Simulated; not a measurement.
Predict the output of the script below (the Python package of the program (0.2.0)).

Script `run_methods.py`:
```python
"""C2H4BP at several levels of theory."""

from pathlib import Path
import logging
import sys

import dft as az
import numpy as np

logging.basicConfig(stream=sys.stdout, format="%(name)s: %(message)s")
logger = logging.getLogger("run")
logger.setLevel(logging.INFO)

BASIS = "def2-SVP"

GEOMETRY = """
C     0.15800    1.21450   -1.75840
C     0.11230    0.85250   -0.63560
B     0.09150    0.34140    0.79630
P     0.44170   -1.52980    1.16970
H     0.10580    1.60700   -2.78490
H     0.03120    1.11910    1.70500
H     0.10860   -1.95930   -0.18390
H    -0.95690   -1.70260    1.63590
"""


def main() -> None:
    molecule = az.Crystal.molecule()
    for line in GEOMETRY.strip().splitlines():
        symbol, *xyz = line.split()
        molecule = molecule.atom(symbol, [float(v) for v in xyz])

    calculation = molecule.calculation().basis(gaussian=BASIS)

    logger.info("functional    E (Ha)        dipole (D)   HOMO (eV)  LUMO (eV)")
    for name in ["blyp", "lda", "r2scan0", "hse06", "pbe0"]:
        r = calculation.functional(name).forces().orbitals().run(threads=1, runs_dir="runs").report
        lines = Path(r["orbitals_path"]).read_text().splitlines()
        field_of = lambda key: [line.split("=")[1].strip() for line in lines if line.startswith(key)]
        orbitals = [(27.211386 * float(e), s, float(n)) for e, s, n in zip(field_of("Ene="), field_of("Spin="), field_of("Occup="))]
        homo = max(e for e, _, n in orbitals if n > 0.5)
        lumo = min(e for e, _, n in orbitals if n < 0.5)
        dipole = 4.803205 * np.linalg.norm(r["charge_distribution"]["dipole_moment_e_ang"])
        logger.info(f"{name:10s} {r['free_energy_ev'] / 27.211386246:14.6f} {dipole:9.3f} {homo:11.3f} {lumo:10.3f}")


if __name__ == "__main__":
    main()
```

```console
$ python run_methods.py
run: functional    E (Ha)        dipole (D)   HOMO (eV)  LUMO (eV)
run: blyp          -444.498471     1.176      -6.154     -2.887
run: lda           -442.254448     1.299      -6.469     -3.337
run: r2scan0       -444.438466     1.409      -7.686     -2.140
run: hse06         -444.270937     1.359      -7.120     -2.645
run: pbe0          -444.284369     1.364      -7.516     -2.265
```

Notes:
- Total energies depend on the basis set; only differences at equal settings carry meaning.
- The geometry is a force-field or estimated start, not a minimum of this method, and the basis set is short of its limit. A lower total doesn't mark the better method: functionals have no common bound, and MP2 and coupled cluster aren't variational.
- Levels such as HOMO and LUMO are orbital energies: with these approximate functionals they aren't the ionisation energy and electron affinity, and their gap isn't the fundamental gap.
- hse06 follows the composition of plane-wave codes, whose totals differ by tens of mHa, up to about 0.1 Ha, from the form usual in Gaussian-basis programs (wpbeh).
- Wall time of the script: 13 s on 1 thread of Arm Neoverse V2, with other jobs on the host, peak memory 0.23 GiB.

(Lines on the test bed's own set-up are left out of the output.)
